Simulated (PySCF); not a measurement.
# o-toluenethiol (C₇H₈S): runs on many settings

Which settings matter for o-toluenethiol (C₇H₈S) (`Cc1ccccc1S`), and how do bad ones show?

Programs: PySCF 2.14.0, with density-fitted response routines of our own. Each step states its level of theory. These are calculated values for one molecule, in the gas phase or a continuum, unless marked as measured. Atoms count from 0, in the outputs and in this text.

## Step 1: Starting geometry

16 atoms, charge 0, multiplicity 1; geometry from: GFN2-xTB.

Bonds of the start (Å): C0–C1 1.50, C1–C2 1.39, C2–C3 1.38, C3–C4 1.38, C4–C5 1.38, C5–C6 1.39, C6–S7 1.77, C6–C1 1.40, C0–H8 1.09, C0–H9 1.09, C0–H10 1.09, C2–H11 1.08, C3–H12 1.08, C4–H13 1.08, C5–H14 1.08, S7–H15 1.33.

## Step 2: Excited states and response: PBE0/3-21G

What the job is given:

```
{"job": {"kind": "uv", "xc": "PBE0", "basis": "3-21G", "nstates": 12, "ntriplets": 2, "tda": true, "scf": {"level_shift": 2.0, "aux": "sto-3g", "max_cycle": 55}}, "charge": 0, "multiplicity": 1}
C     -1.883772    -0.884995    -0.226626
C     -0.487322    -0.356587    -0.087827
C      0.596245    -1.191124    -0.331398
C      1.901052    -0.750881    -0.202571
C      2.149437     0.555960     0.180187
C      1.090652     1.408665     0.420398
C     -0.218065     0.961686     0.284664
S     -1.483257     2.155072     0.638891
H     -2.448938    -0.735372     0.693622
H     -1.861089    -1.949896    -0.442808
H     -2.411107    -0.386902    -1.042410
H      0.405573    -2.213828    -0.624420
H      2.719331    -1.427120    -0.398920
H      3.162433     0.912354     0.288708
H      1.265529     2.432527     0.715983
H     -2.504302     1.479386     0.123116
```

Method: TDA PBE0/3-21G, vertical, gas phase, core orbitals frozen in the response.

Started as:

```
OMP_NUM_THREADS=1 python probes_run.py task.json out
```

The driver reads the jobs from task.json and runs them one after another.

What it wrote, shortened:

```text
final grid: 133184 points
cycle   1  E = -670.1549875470  dE =  1.178e+00  |g| = 9.717e-01  |ddm| = 4.260e+00
cycle   2  E = -670.3850093099  dE = -2.300e-01  |g| = 5.728e-01  |ddm| = 8.666e-01
cycle   3  E = -670.4665580236  dE = -8.155e-02  |g| = 3.885e-01  |ddm| = 5.326e-01
cycle   4  E = -670.5074214788  dE = -4.086e-02  |g| = 2.568e-01  |ddm| = 4.091e-01
cycle   5  E = -670.5258883180  dE = -1.847e-02  |g| = 1.767e-01  |ddm| = 3.053e-01
cycle   6  E = -670.5346911785  dE = -8.803e-03  |g| = 1.261e-01  |ddm| = 2.253e-01
cycle   7  E = -670.5391049413  dE = -4.414e-03  |g| = 9.438e-02  |ddm| = 1.681e-01
cycle   8  E = -670.5415643560  dE = -2.459e-03  |g| = 7.144e-02  |ddm| = 1.230e-01
cycle   9  E = -670.5429246203  dE = -1.360e-03  |g| = 5.558e-02  |ddm| = 9.139e-02
cycle  10  E = -670.5437267286  dE = -8.021e-04  |g| = 4.363e-02  |ddm| = 6.713e-02
[... 35 cycles left out ...]
cycle  46  E = -670.5450187327  dE = -2.007e-09  |g| = 9.875e-05  |ddm| = 3.884e-05
cycle  47  E = -670.5450187343  dE = -1.538e-09  |g| = 8.684e-05  |ddm| = 3.367e-05
cycle  48  E = -670.5450187354  dE = -1.173e-09  |g| = 7.637e-05  |ddm| = 2.921e-05
cycle  49  E = -670.5450187363  dE = -9.090e-10  |g| = 6.697e-05  |ddm| = 2.527e-05
cycle  50  E = -670.5450187370  dE = -6.971e-10  |g| = 5.852e-05  |ddm| = 2.198e-05
cycle  51  E = -670.5450187376  dE = -5.416e-10  |g| = 5.105e-05  |ddm| = 1.903e-05
cycle  52  E = -670.5450187380  dE = -4.040e-10  |g| = 4.449e-05  |ddm| = 1.654e-05
cycle  53  E = -670.5450187383  dE = -3.156e-10  |g| = 3.875e-05  |ddm| = 1.442e-05
cycle  54  E = -670.5450187385  dE = -2.426e-10  |g| = 3.378e-05  |ddm| = 1.258e-05
cycle  55  E = -670.5450187387  dE = -1.814e-10  |g| = 2.957e-05  |ddm| = 1.104e-05
level shift removed, Fock matrix diagonalised once more
converged SCF energy = -670.5450187387

Static polarisability (au): isotropic 72.049, principal 28.807 83.733 103.606

Singlet excitations
state   eV       nm        f      main configurations
  1   5.6615    219.0   0.02757   H->L 0.47, H->L+1 0.26, H-1->L+1 0.12
  2   5.9321    209.0   0.01939   H->L+2 0.74, H->L+1 0.12
  3   6.2691    197.8   0.15086   H->L+1 0.35, H->L 0.33, H->L+2 0.16
  4   7.2242    171.6   0.19988   H-1->L 0.27, H-1->L+1 0.17, H->L+1 0.16
  5   7.4575    166.3   0.13027   H->L+3 0.57, H-1->L 0.14, H-1->L+1 0.10
  6   7.5026    165.3   0.21584   H->L+3 0.34, H-1->L+1 0.23, H-2->L 0.16
  7   7.6956    161.1   0.00947   H-1->L+2 0.93
  8   8.3892    147.8   0.28638   H-2->L+2 0.47, H-2->L 0.23, H-1->L+1 0.13
  9   8.5853    144.4   0.32158   H-2->L+2 0.35, H-2->L 0.31, H-1->L+1 0.15
 10   8.6715    143.0   0.53757   H-2->L+1 0.56, H-1->L+3 0.16, H-1->L 0.14
 11   8.7803    141.2   0.14452   H-1->L+3 0.80, H-2->L+1 0.10
 12   9.1303    135.8   0.00788   H-3->L 0.83

Triplet excitations (Tamm-Dancoff, eV): 4.5712 5.0889
```

Wall time 27 s (1 thread of Intel Xeon Platinum 8488C, shared host); peak memory 0.46 GiB.

A normal end doesn't make this result sound: the fitting basis sto-3g is not made for Coulomb and exchange fitting here.

## Step 3: Nuclear shieldings: KT2/pcSseg-1

Same as in step 2 but for these lines:

```diff
@@ -1,2 +1,2 @@
-{"job": {"kind": "uv", "xc": "PBE0", "basis": "3-21G", "nstates": 12, "ntriplets": 2, "tda": true, "scf": {"level_shift": 2.0, "aux": "sto-3g", "max_cycle": 55}}, "charge": 0, "multiplicity": 1}
+{"job": {"kind": "nmr", "xc": "KT2", "basis": "pcSseg-1", "pop": true, "scf": {"aux": "def2-qzvpp-jkfit"}}, "charge": 0, "multiplicity": 1}
 C     -1.883772    -0.884995    -0.226626
```

Level: GIAO KT2/pcSseg-1 NMR shielding, non-relativistic, gas phase.

What it wrote:

```text
final grid: 133184 points
cycle   1  E = -677.6394748725  dE =  1.093e+00  |g| = 5.238e-01  |ddm| = 4.139e+00
cycle   2  E = -677.5662025434  dE =  7.327e-02  |g| = 7.260e-01  |ddm| = 1.547e+00
cycle   3  E = -677.7140360886  dE = -1.478e-01  |g| = 1.195e-01  |ddm| = 1.060e+00
cycle   4  E = -677.7179943350  dE = -3.958e-03  |g| = 4.537e-02  |ddm| = 2.144e-01
cycle   5  E = -677.7184947272  dE = -5.004e-04  |g| = 2.206e-02  |ddm| = 8.508e-02
cycle   6  E = -677.7186280084  dE = -1.333e-04  |g| = 3.836e-03  |ddm| = 2.991e-02
cycle   7  E = -677.7186314627  dE = -3.454e-06  |g| = 1.144e-03  |ddm| = 5.052e-03
cycle   8  E = -677.7186317863  dE = -3.236e-07  |g| = 3.212e-04  |ddm| = 1.835e-03
cycle   9  E = -677.7186318071  dE = -2.078e-08  |g| = 1.678e-04  |ddm| = 5.048e-04
cycle  10  E = -677.7186318151  dE = -8.047e-09  |g| = 5.028e-05  |ddm| = 2.402e-04
cycle  11  E = -677.7186318155  dE = -3.624e-10  |g| = 3.572e-05  |ddm| = 1.018e-04
cycle  12  E = -677.7186318159  dE = -3.770e-10  |g| = 2.845e-06  |ddm| = 4.253e-05
converged SCF energy = -677.7186318159

GIAO shielding tensors (ppm)
atom      isotropic    diamagn.    paramagn.     s11        s22        s33       span
  0 C      161.325     249.662     -88.336    144.969    157.224    181.782     36.813
  1 C       58.733     260.100    -201.367    -29.364     39.102    166.463    195.827
  2 C       60.245     252.502    -192.257    -35.335     62.981    153.090    188.425
  3 C       66.606     254.169    -187.563    -29.939     58.092    171.667    201.606
  4 C       63.798     254.248    -190.450    -34.908     54.821    171.480    206.388
  5 C       64.004     250.891    -186.887    -31.547     63.155    160.403    191.950
  6 C       53.537     261.285    -207.747    -27.656     47.715    140.553    168.209
  7 S      549.071    1058.348    -509.278    379.908    532.047    735.257    355.349
  8 H       29.312      30.119      -0.807     24.737     28.938     34.262      9.525
  9 H       29.353      30.098      -0.745     24.264     28.722     35.074     10.810
 10 H       29.364      30.150      -0.786     24.837     28.330     34.925     10.088
 11 H       24.488      33.217      -8.729     20.606     24.430     28.428      7.821
 12 H       24.743      30.743      -6.000     21.446     26.015     26.767      5.321
 13 H       24.559      30.214      -5.655     21.245     25.750     26.683      5.438
 14 H       24.445      31.613      -7.167     19.979     24.011     29.346      9.367
 15 H       28.083      30.737      -2.654     19.856     29.050     35.342     15.486
```

It took 49 s on 1 thread of Intel Xeon Platinum 8488C, shared host; peak memory 0.62 GiB.

Shifts follow as δ = σ(reference) − σ, with reference shieldings (ppm) from runs at the same level and on the same kind of geometry: 1H TMS 31.62, 13C TMS 185.6. The references are single molecules in the gas phase. Atoms listed in one row are averaged.

```tsv
atoms	environment	σ (ppm)	δ (ppm)
C6	aromatic carbon bearing sulfur	53.5	132.1
C1	substituted aromatic carbon	58.7	126.9
C2	aromatic CH	60.2	125.4
C4	aromatic CH	63.8	121.8
C5	aromatic CH	64.0	121.6
C3	aromatic CH	66.6	119.0
C0	methyl carbon on an aromatic ring	161.3	24.3
H14	hydrogen on an aromatic CH	24.45	7.18
H11	hydrogen on an aromatic CH	24.49	7.14
H13	hydrogen on an aromatic CH	24.56	7.06
H12	hydrogen on an aromatic CH	24.74	6.88
H15	hydrogen on a thiol sulfur	28.08	3.54
H8, H9, H10	hydrogen on a methyl carbon on an aromatic ring	29.34	2.28
S7	thiol sulfur	549	–
```

The run also stored atomic charges by several schemes (e):

```tsv
atoms	Mulliken	IAO	Hirshfeld	ESP fit
C0	-0.10	-0.42	-0.10	-0.52
C1	-0.22	-0.01	0.00	0.48
C2	-0.01	-0.15	-0.05	-0.45
C3	-0.02	-0.16	-0.05	0.07
C4	-0.03	-0.15	-0.05	-0.38
C5	0.03	-0.16	-0.06	0.09
C6	-0.37	-0.10	-0.02	-0.34
S7	0.05	0.01	-0.02	-0.20
```

Mayer bond orders: C0–C1 1.10, C1–C2 1.44, C2–C3 1.44, C3–C4 1.42, C4–C5 1.46, C5–C6 1.39, C6–S7 1.17, C6–C1 1.30.

Ring of atoms C1, C2, C3, C4, C5, C6: NICS(0) -8.2, NICS(1) -10.4, NICS(1)zz -25.1 ppm (means of both faces).

Orbitals, density, ELF and potential are computed afterwards from the orbital file.

Frontier orbitals at KT2/pcSseg-1, with the share of their density that lies nearest to each atom:

```tsv
orbital	energy (eV)	lies on
HOMO	-5.37	S7 43 %; C3, C6 about 12 % each; C1, C5 about 8 % each
LUMO	-1.09	C2, C5 about 23 % each; C3, C6 about 9 % each; C1, C4 about 8 % each
```

ELF in a plane through or near 14 of the atoms.

Ten even steps from '0' (0.00) to '9' (1.00):
```
0000000000000000000000000000
0000000000000012210000000000
0000000000000136652000000000
0000000038710279985200000000
0000000199990175126310000000
0000000189991052637873000000
0000000028865478249997000000
0000687225128538648983000000
0004999948847136200000000000
0003999941511586544431000000
0000577568611425783652000000
0000000262284784856241000000
0000016993383352179961000000
0000049998456882089994000000
0000049997029997059993000000
0000005882019998006840000000
0000000000004872000000000000
0000000000000000000000000000
0000000000000000000000000000
0000000000000000000000000000
```
The map spans 11.7 Å across and 10.0 Å up, centred on the molecule. Atoms in the plane (x, y in Å): C0 (2.0, -0.7), C1 (0.5, -0.3), C2 (-0.4, -1.3), C3 (-1.8, -1.0), C4 (-2.2, 0.3), C5 (-1.3, 1.3), C6 (0.1, 1.0), S7 (1.2, 2.4), H9 (2.1, -1.7), H11 (-0.1, -2.3), H12 (-2.5, -1.8), H13 (-3.3, 0.5), H14 (-1.6, 2.3), H15 (2.3, 1.8).

log10 of the density (e/Å³) in the same plane.

Values, 10 rows by 14 columns:
```
-4.0 -4.0 -4.0 -4.0 -4.0 -4.0 -4.0 -3.2 -2.9 -3.2 -4.0 -4.0 -4.0 -4.0
-4.0 -4.0 -4.0 -4.0 -3.1 -2.8 -2.5 -1.7 -1.2 -1.6 -2.6 -3.8 -4.0 -4.0
-4.0 -4.0 -4.0 -2.8 -1.3 -0.5 -1.3 -0.4  0.6 -0.3 -1.4 -2.8 -4.0 -4.0
-4.0 -3.7 -2.5 -1.8 -0.8  0.3 -0.2 -0.1  0.1  0.1 -0.7 -2.3 -3.8 -4.0
-4.0 -3.0 -1.3  0.0  0.1  0.3  0.1  0.8 -0.5 -1.1 -1.4 -2.3 -3.6 -4.0
-4.0 -3.2 -1.7 -0.6  0.2  0.0 -0.6  0.6  0.2  0.2 -0.4 -1.8 -3.2 -4.0
-4.0 -4.0 -2.6 -1.0  0.2  0.3  1.1  0.0 -0.6  0.2 -0.5 -2.1 -3.4 -4.0
-4.0 -4.0 -2.9 -1.4 -0.7 -1.1 -0.3 -0.1 -1.4 -0.9 -1.4 -2.7 -4.0 -4.0
-4.0 -4.0 -3.9 -3.0 -2.6 -2.6 -1.9 -1.7 -2.5 -2.8 -3.2 -4.0 -4.0 -4.0
-4.0 -4.0 -4.0 -4.0 -4.0 -4.0 -3.7 -3.6 -4.0 -4.0 -4.0 -4.0 -4.0 -4.0
```
The map spans 11.7 Å across and 10.0 Å up, centred on the molecule. Atoms in the plane (x, y in Å): C0 (2.0, -0.7), C1 (0.5, -0.3), C2 (-0.4, -1.3), C3 (-1.8, -1.0), C4 (-2.2, 0.3), C5 (-1.3, 1.3), C6 (0.1, 1.0), S7 (1.2, 2.4), H9 (2.1, -1.7), H11 (-0.1, -2.3), H12 (-2.5, -1.8), H13 (-3.3, 0.5), H14 (-1.6, 2.3), H15 (2.3, 1.8).

On the surface of density 0.002 e/bohr³ the electrostatic potential runs from -0.81 V near S7 to 1.24 V near H15.

## Step 4: Ultraviolet spectrum: PBE0/def2-SVPD

Same as in step 3 but for these lines:

```diff
@@ -1,2 +1,2 @@
-{"job": {"kind": "nmr", "xc": "KT2", "basis": "pcSseg-1", "pop": true, "scf": {"aux": "def2-qzvpp-jkfit"}}, "charge": 0, "multiplicity": 1}
+{"job": {"kind": "uv", "xc": "PBE0", "basis": "def2-SVPD", "nstates": 6, "ntriplets": 5, "tda": true, "scf": {"max_cycle": 1}}, "charge": 0, "multiplicity": 1}
 C     -1.883772    -0.884995    -0.226626
```

With the program's defaults for keys left out, this is: TDA PBE0/def2-SVPD, vertical, gas phase, core orbitals frozen in the response.

What it wrote:

```text
final grid: 133184 points
cycle   1  E = -668.9502441771  dE =  1.258e+00  |g| = 3.544e-01  |ddm| = 1.858e+01
SCF not converged, last energy = -668.9502441771
```

It took 7.5 s on 1 thread of Intel Xeon Platinum 8488C, shared host; peak memory 0.82 GiB.

Why it failed: The cap of 1 cycle ended the SCF at a gradient of 3.5e-01. The remedy is to raise the cap. Numbers printed on the way are no properties of the molecule.

(Continued in part 2 of 2.)
